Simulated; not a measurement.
# CH5Ga: molecular dynamics

Purpose: to follow the molecule's vibrations and see whether its bonds hold. The start is relaxed first. Runs: 150 steps of 0.25 fs at constant energy, with velocities drawn for 200 K; 150 steps of 0.25 fs under a Langevin thermostat at 300 K.

All numbers below are computed with an electronic-structure code (RKS PBE0-D4/def2-mTZVP).

## (1) The structure to begin with

Bond lengths: Ga1–H2 1.570 Å, Ga1–H3 1.570 Å, Ga1–C4 1.980 Å, C4–H5 1.110 Å, C4–H6 1.110 Å, C4–H7 1.110 Å. Angles: H2–Ga1–H3 120.0°, H2–Ga1–C4 120.0°, H3–Ga1–C4 120.0°, Ga1–C4–H5 109.5°, Ga1–C4–H6 109.5°, Ga1–C4–H7 109.5°, H5–C4–H6 109.4°, H5–C4–H7 109.4°, H6–C4–H7 109.4°.

Structure file:

```xyz
7

Ga    0.0000    0.0000    0.0000
H     0.0000    0.0000    1.5700
H     1.3596    0.0000   -0.7850
C    -1.7147    0.0000   -0.9900
H    -2.2748   -0.9305   -0.7608
H    -2.3188    0.8797   -0.6846
H    -1.5130    0.0508   -2.0803
```

## (2) Preparing the start

File input.yaml:

```yaml
crystal:
  periodic: [false, false, false]
  atoms:
    - { symbol: Ga, position_ang: [0.0, 0.0, 0.0] }
    - { symbol: H, position_ang: [0.0, 0.0, 1.57] }
    - { symbol: H, position_ang: [1.3596, 0.0, -0.785] }
    - { symbol: C, position_ang: [-1.7147, 0.0, -0.99] }
    - { symbol: H, position_ang: [-2.2748, -0.9305, -0.7608] }
    - { symbol: H, position_ang: [-2.3188, 0.8797, -0.6846] }
    - { symbol: H, position_ang: [-1.513, 0.0508, -2.0803] }
basis:
  gaussian: { orbitals: def2-mTZVP }
hamiltonian:
  xc: pbe0
  dispersion: d4
relax:
  f_tol: 0.02
  max_steps: 40
```

Command:

```console
> dft run input.yaml --threads 1 --pin off --max-ram 2048MiB --backend cpu --events-out ev --progress --plain --runs-dir out
```

The program printed (excerpt; [...] marks lines left out):

```text
Warning: RAYON_NUM_THREADS=1 ignored (pool sized by the plan → 1); use --threads N
[...]
Functional definition: PBE0
[...]
725 factors; integrals over basis functions are off by at most 6.5e-4 eV
[...]
mean field -53487.85192523 eV, -1965.6423028842 hartree, gradient 2.6e-5 eV, S^2 0.000000; 0 other end points of the search recorded, 0 dependent functions left out
[...]
reference -53487.85195521 eV, -1965.6423039857 hartree; 21, 21 occupied and 49, 49 virtual orbitals, 725 factors
relax step   1: F+E_penalty+E_count = -53487.92656454 eV  Δ(F+E_penalty+E_count) = +0.000e0 eV  max|allowed force component| = 5.860e-1 eV/Å  Δτ_max = 0.0000 Å  (24 SCF iters, accepted)
[...]
relax step   3: F+E_penalty+E_count = -53487.95530735 eV  Δ(F+E_penalty+E_count) = -1.867e-3 eV  max|allowed force component| = 2.997e-2 eV/Å  Δτ_max = 0.0153 Å  (22 SCF iters, accepted)
[...]
relax step   4: F+E_penalty+E_count = -53487.95540864 eV  Δ(F+E_penalty+E_count) = -1.013e-4 eV  max|allowed force component| = 5.359e-3 eV/Å  Δτ_max = 0.0038 Å  (21 SCF iters, accepted)
725 factors; integrals over basis functions are off by at most 6.4e-4 eV
[...]
mean field -53487.88091023 eV, -1965.6433680632 hartree, gradient 1.1e-5 eV, S^2 0.000000; 1 other end points of the search recorded, 0 dependent functions left out
[...]
reference -53487.88094014 eV, -1965.6433691623 hartree; 21, 21 occupied and 49, 49 virtual orbitals, 725 factors
Total energy: -53487.95543855 eV, -1965.6461069283 hartree
Atom 0 at     0.004112     0.000879    -0.009042 Å, force     0.005169     0.001369    -0.001952 eV/Å
Atom 1 at    -0.001295    -0.001344     1.569250 Å, force    -0.002892    -0.000465    -0.000595 eV/Å
Atom 2 at     1.390560    -0.001536    -0.761556 Å, force     0.001417    -0.000514     0.001333 eV/Å
Atom 3 at    -1.699459     0.002713    -0.997034 Å, force     0.002175     0.000712    -0.003047 eV/Å
Atom 4 at    -2.272668    -0.899567    -0.763509 Å, force    -0.003640    -0.005359     0.003564 eV/Å
Atom 5 at    -2.319741     0.849907    -0.690962 Å, force    -0.003520     0.004293     0.004149 eV/Å
Atom 6 at    -1.563209     0.048950    -2.077847 Å, force     0.001291    -0.000036    -0.003452 eV/Å
Dipole moment:    -0.129508    -0.000429    -0.071479 e Å
```

Run time: 11 s. Hardware: 1 thread of Arm Neoverse V1, shared host; peak memory 0.13 GiB.

Relaxation path:

```tsv
step	energy from step 1 (eV)	largest force component (eV/Å)
1	0.0000	0.5860
2	-0.0269	0.2091
3	-0.0287	0.0300
4	-0.0288	0.0054
```

Step 1 is the start.

After: Bond lengths: Ga1–H2 1.578 Å, Ga1–H3 1.578 Å, Ga1–C4 1.969 Å, C4–H5 1.094 Å, C4–H6 1.094 Å, C4–H7 1.090 Å. Angles: H2–Ga1–H3 118.7°, H2–Ga1–C4 119.9°, H3–Ga1–C4 121.4°, Ga1–C4–H5 110.2°, Ga1–C4–H6 110.5°, Ga1–C4–H7 112.9°, H5–C4–H6 106.4°, H5–C4–H7 108.2°, H6–C4–H7 108.4°.

## (3) Run 1

150 steps of 0.25 fs at constant energy, with velocities drawn for 200 K, from the relaxed start.

File input.yaml:

```yaml
crystal:
  periodic: [false, false, false]
  atoms:
    - { symbol: Ga, position_ang: [0.004112, 0.000879, -0.009042] }
    - { symbol: H, position_ang: [-0.001295, -0.001344, 1.56925] }
    - { symbol: H, position_ang: [1.39056, -0.001536, -0.761556] }
    - { symbol: C, position_ang: [-1.699459, 0.002713, -0.997034] }
    - { symbol: H, position_ang: [-2.272668, -0.899567, -0.763509] }
    - { symbol: H, position_ang: [-2.319741, 0.849907, -0.690962] }
    - { symbol: H, position_ang: [-1.563209, 0.04895, -2.077847] }
basis:
  gaussian: { orbitals: def2-mTZVP }
hamiltonian:
  xc: pbe0
  dispersion: d4
md:
  timestep: 0.25
  n_steps: 150
  ensemble: nve
  temperature: 200.0
  initial_velocities: maxwell_boltzmann
  seed: 664830
```

Command:

```console
> dft run input.yaml --threads 1 --pin off --max-ram 2048MiB --backend cpu --events-out ev --progress --plain --runs-dir out
```

The program printed (excerpt; [...] marks lines left out):

```text
Warning: RAYON_NUM_THREADS=1 ignored (pool sized by the plan → 1); use --threads N
[...]
[... 1 set-up line as earlier in the session ...]
[...]
725 factors; integrals over basis functions are off by at most 6.4e-4 eV
[...]
mean field -53487.88091020 eV, -1965.6433680620 hartree, gradient 2.4e-5 eV, S^2 0.000000; 0 other end points of the search recorded, 0 dependent functions left out
[...]
reference -53487.88094011 eV, -1965.6433691612 hartree; 21, 21 occupied and 49, 49 virtual orbitals, 725 factors
md step     0: t =     0.00 fs  T =   200.0 K  F+E_penalty+E_count = -53487.95540861 eV  E_kin = 0.129260 eV  conserved = -53487.82614861 eV  (23 SCF iters)
[...]
md step    19: t =     4.75 fs  T =    96.1 K  F+E_penalty+E_count = -53487.88820629 eV  E_kin = 0.062142 eV  conserved = -53487.82606478 eV  (21 SCF iters)
[...]
md step    38: t =     9.50 fs  T =   112.5 K  F+E_penalty+E_count = -53487.89880595 eV  E_kin = 0.072721 eV  conserved = -53487.82608507 eV  (21 SCF iters)
[...]
md step    57: t =    14.25 fs  T =   124.0 K  F+E_penalty+E_count = -53487.90621540 eV  E_kin = 0.080162 eV  conserved = -53487.82605376 eV  (21 SCF iters)
[...]
md step    74: t =    18.50 fs  T =    94.7 K  F+E_penalty+E_count = -53487.88726193 eV  E_kin = 0.061227 eV  conserved = -53487.82603512 eV  (21 SCF iters)
md step    75: t =    18.75 fs  T =    90.3 K  F+E_penalty+E_count = -53487.88440208 eV  E_kin = 0.058373 eV  conserved = -53487.82602930 eV  (21 SCF iters)
```

## (4) The output, continued: dynamics from the start

The log, continued (excerpt; [...] marks lines left out):

```text
md step    76: t =    19.00 fs  T =    86.8 K  F+E_penalty+E_count = -53487.88214566 eV  E_kin = 0.056120 eV  conserved = -53487.82602590 eV  (20 SCF iters)
[...]
md step    94: t =    23.50 fs  T =   122.3 K  F+E_penalty+E_count = -53487.90506671 eV  E_kin = 0.079022 eV  conserved = -53487.82604448 eV  (21 SCF iters)
[...]
md step   112: t =    28.00 fs  T =   135.5 K  F+E_penalty+E_count = -53487.91364669 eV  E_kin = 0.087561 eV  conserved = -53487.82608524 eV  (21 SCF iters)
[...]
md step   130: t =    32.50 fs  T =    98.4 K  F+E_penalty+E_count = -53487.88972152 eV  E_kin = 0.063627 eV  conserved = -53487.82609486 eV  (21 SCF iters)
[...]
md step   148: t =    37.00 fs  T =   136.3 K  F+E_penalty+E_count = -53487.91421034 eV  E_kin = 0.088116 eV  conserved = -53487.82609479 eV  (21 SCF iters)
[...]
md step   149: t =    37.25 fs  T =   139.4 K  F+E_penalty+E_count = -53487.91622007 eV  E_kin = 0.090120 eV  conserved = -53487.82610055 eV  (21 SCF iters)
[...]
md step   150: t =    37.50 fs  T =   141.8 K  F+E_penalty+E_count = -53487.91772083 eV  E_kin = 0.091617 eV  conserved = -53487.82610351 eV  (25 SCF iters)
Total energy: -53487.91775078 eV, -1965.6447219285 hartree
Atom 0 at     0.004430     0.002136    -0.007204 Å, force     0.223222    -0.157071     0.066127 eV/Å
Atom 1 at     0.023409     0.330621     1.574576 Å, force     0.079500    -0.077640    -0.511188 eV/Å
Atom 2 at     1.334406    -0.450628    -0.801505 Å, force    -0.296702     0.184264     0.332577 eV/Å
Atom 3 at    -1.706489     0.008880    -1.003652 Å, force     0.496089     0.206325     0.239912 eV/Å
Atom 4 at    -2.048716    -1.025004    -1.040553 Å, force    -0.216021    -0.104947    -0.038888 eV/Å
Atom 5 at    -2.435909     0.620566    -0.476450 Å, force    -0.211157    -0.048474    -0.115157 eV/Å
Atom 6 at    -1.577791     0.360407    -2.028935 Å, force    -0.074931    -0.002457     0.026618 eV/Å
Dipole moment:    -0.116262     0.021286    -0.061200 e Å
```

Run time: 5 min. Hardware: 1 thread of Arm Neoverse V1, shared host; peak memory 0.12 GiB.

## (5) The trajectory

The trajectory, every 8 steps (energies from step 0):

```tsv
time (fs)	T (K)	potential energy change (meV/atom)	total energy change (meV/atom)
0.0	200	0.0	0.00
2.0	152	4.4	0.01
4.0	104	8.8	0.01
6.0	84	10.7	0.01
8.0	85	10.7	0.02
10.0	121	7.3	0.01
12.0	119	7.5	0.01
14.0	120	7.4	0.02
16.0	142	5.3	0.00
18.0	106	8.7	0.01
20.0	83	10.8	0.02
22.0	103	9.0	0.01
24.0	132	6.3	0.01
26.0	173	2.5	0.00
28.0	135	6.0	0.01
30.0	76	11.4	0.02
32.0	92	10.0	0.01
34.0	104	8.9	0.01
36.0	120	7.4	0.01
37.5	142	5.4	0.01
```

time (fs), T (K) and a bar:
```
      0.0        200 ##############################
      1.8        161 ####################
      3.2        116 #########
      5.0         94 ####
      6.5         80 #
      8.2         88 ###
      9.8        117 ##########
     11.5        124 ###########
     13.0        113 #########
     14.8        132 #############
     16.2        141 ###############
     18.0        106 #######
     19.5         83 #
     21.2         94 ####
     22.8        111 ########
     24.5        144 ################
     26.0        173 #######################
     27.8        145 ################
     29.2         91 ###
     31.0         78 
     32.5         98 #####
     34.2        104 ######
     35.8        115 #########
     37.5        142 ################
```

## (6) Frames from the trajectory

Positions (Å) and forces (eV/Å):

```xyz
7
time_fs=4.8 T=96 dE=0.0672
Ga    0.003    0.000   -0.009    0.428    0.161    0.482
H     0.060    0.068    1.616   -0.062   -0.061   -0.591
H     1.427   -0.024   -0.776   -0.449   -0.034    0.187
C    -1.714    0.006   -1.000    0.952   -0.084    0.339
H    -2.216   -0.935   -0.780   -0.234   -0.021   -0.196
H    -2.328    0.836   -0.666   -0.226    0.090   -0.067
H    -1.451    0.092   -2.051   -0.409   -0.051   -0.154
7
time_fs=9.5 T=113 dE=0.0566
Ga    0.003   -0.001   -0.009   -0.024    0.216    0.193
H     0.108    0.126    1.559   -0.109   -0.050    0.074
H     1.384   -0.054   -0.760    0.036   -0.075   -0.147
C    -1.713    0.008   -0.997    0.533    0.012    0.143
H    -2.202   -0.966   -0.835   -0.077    0.349   -0.192
H    -2.370    0.828   -0.659    0.165   -0.410   -0.230
H    -1.423    0.125   -2.050   -0.525   -0.043    0.159
7
time_fs=14.0 T=120 dE=0.0516
Ga    0.003   -0.001   -0.007   -0.305    0.171   -0.223
H     0.133    0.171    1.517   -0.103    0.012    0.612
H     1.347   -0.097   -0.771    0.357   -0.111   -0.322
C    -1.703    0.009   -0.992    0.480   -0.309   -0.055
H    -2.210   -0.947   -0.919   -0.155   -0.289    0.153
H    -2.400    0.768   -0.684   -0.314    0.407    0.302
H    -1.489    0.151   -2.040    0.039    0.119   -0.466
7
time_fs=18.8 T=90 dE=0.0710
Ga    0.002   -0.001   -0.007    0.446    0.131    0.097
H     0.137    0.218    1.569   -0.131   -0.078   -0.267
H     1.362   -0.163   -0.836   -0.242   -0.027    0.160
C    -1.688    0.007   -0.989   -1.302    0.121   -0.982
H    -2.234   -0.957   -0.980    0.379    0.191    0.283
H    -2.455    0.747   -0.666    0.608   -0.325    0.109
H    -1.558    0.196   -2.078    0.241   -0.013    0.601
7
time_fs=23.5 T=122 dE=0.0503
Ga    0.002    0.000   -0.005    0.418    0.025    0.001
H     0.114    0.250    1.579   -0.073   -0.094   -0.444
H     1.337   -0.236   -0.873   -0.256    0.038    0.317
C    -1.690    0.006   -1.000   -0.240   -0.122    0.169
H    -2.197   -0.956   -0.985    0.063   -0.402    0.128
H    -2.424    0.694   -0.612   -0.235    0.425    0.358
H    -1.575    0.246   -2.043    0.322    0.130   -0.529
7
time_fs=28.0 T=135 dE=0.0418
Ga    0.004    0.001   -0.005   -0.281   -0.093   -0.548
H     0.078    0.265    1.518    0.021    0.065    0.392
H     1.274   -0.300   -0.854    0.376   -0.047   -0.028
C    -1.699    0.004   -1.010   -0.080    0.321    0.344
H    -2.139   -1.004   -0.966    0.044    0.215   -0.188
H    -2.406    0.691   -0.512    0.117   -0.252   -0.377
H    -1.540    0.306   -2.060   -0.197   -0.209    0.406
7
time_fs=32.8 T=101 dE=0.0642
Ga    0.004    0.002   -0.005   -0.311   -0.152   -0.524
H     0.044    0.291    1.520    0.065    0.075    0.313
H     1.275   -0.375   -0.833    0.327   -0.016    0.023
C    -1.709    0.006   -1.014    0.734   -0.026    0.892
H    -2.075   -1.026   -0.981   -0.190    0.127   -0.224
H    -2.385    0.657   -0.468   -0.389    0.018   -0.248
H    -1.535    0.338   -2.030   -0.235   -0.026   -0.232
7
time_fs=37.5 T=142 dE=0.0377
Ga    0.004    0.002   -0.007    0.223   -0.157    0.066
H     0.023    0.331    1.575    0.080   -0.078   -0.511
H     1.334   -0.451   -0.801   -0.297    0.184    0.333
C    -1.706    0.009   -1.004    0.496    0.206    0.240
H    -2.049   -1.025   -1.041   -0.216   -0.105   -0.039
H    -2.436    0.621   -0.476   -0.211   -0.049   -0.115
H    -1.578    0.360   -2.029   -0.075   -0.003    0.027
```

Reading of run 1. The temperature starts at 200 K and averages 114 K in the second half, where it ranges from 74 to 174 K. About half is expected from a start at a minimum: kinetic energy passes into potential energy until both shares match. The total energy strays from its start by at most 0.02 meV/atom, 0.2 % of the mean kinetic energy, so a step of 0.25 fs is short enough over this time. The bonding pattern survives the run.

(Part 1 of 2 ends here.)
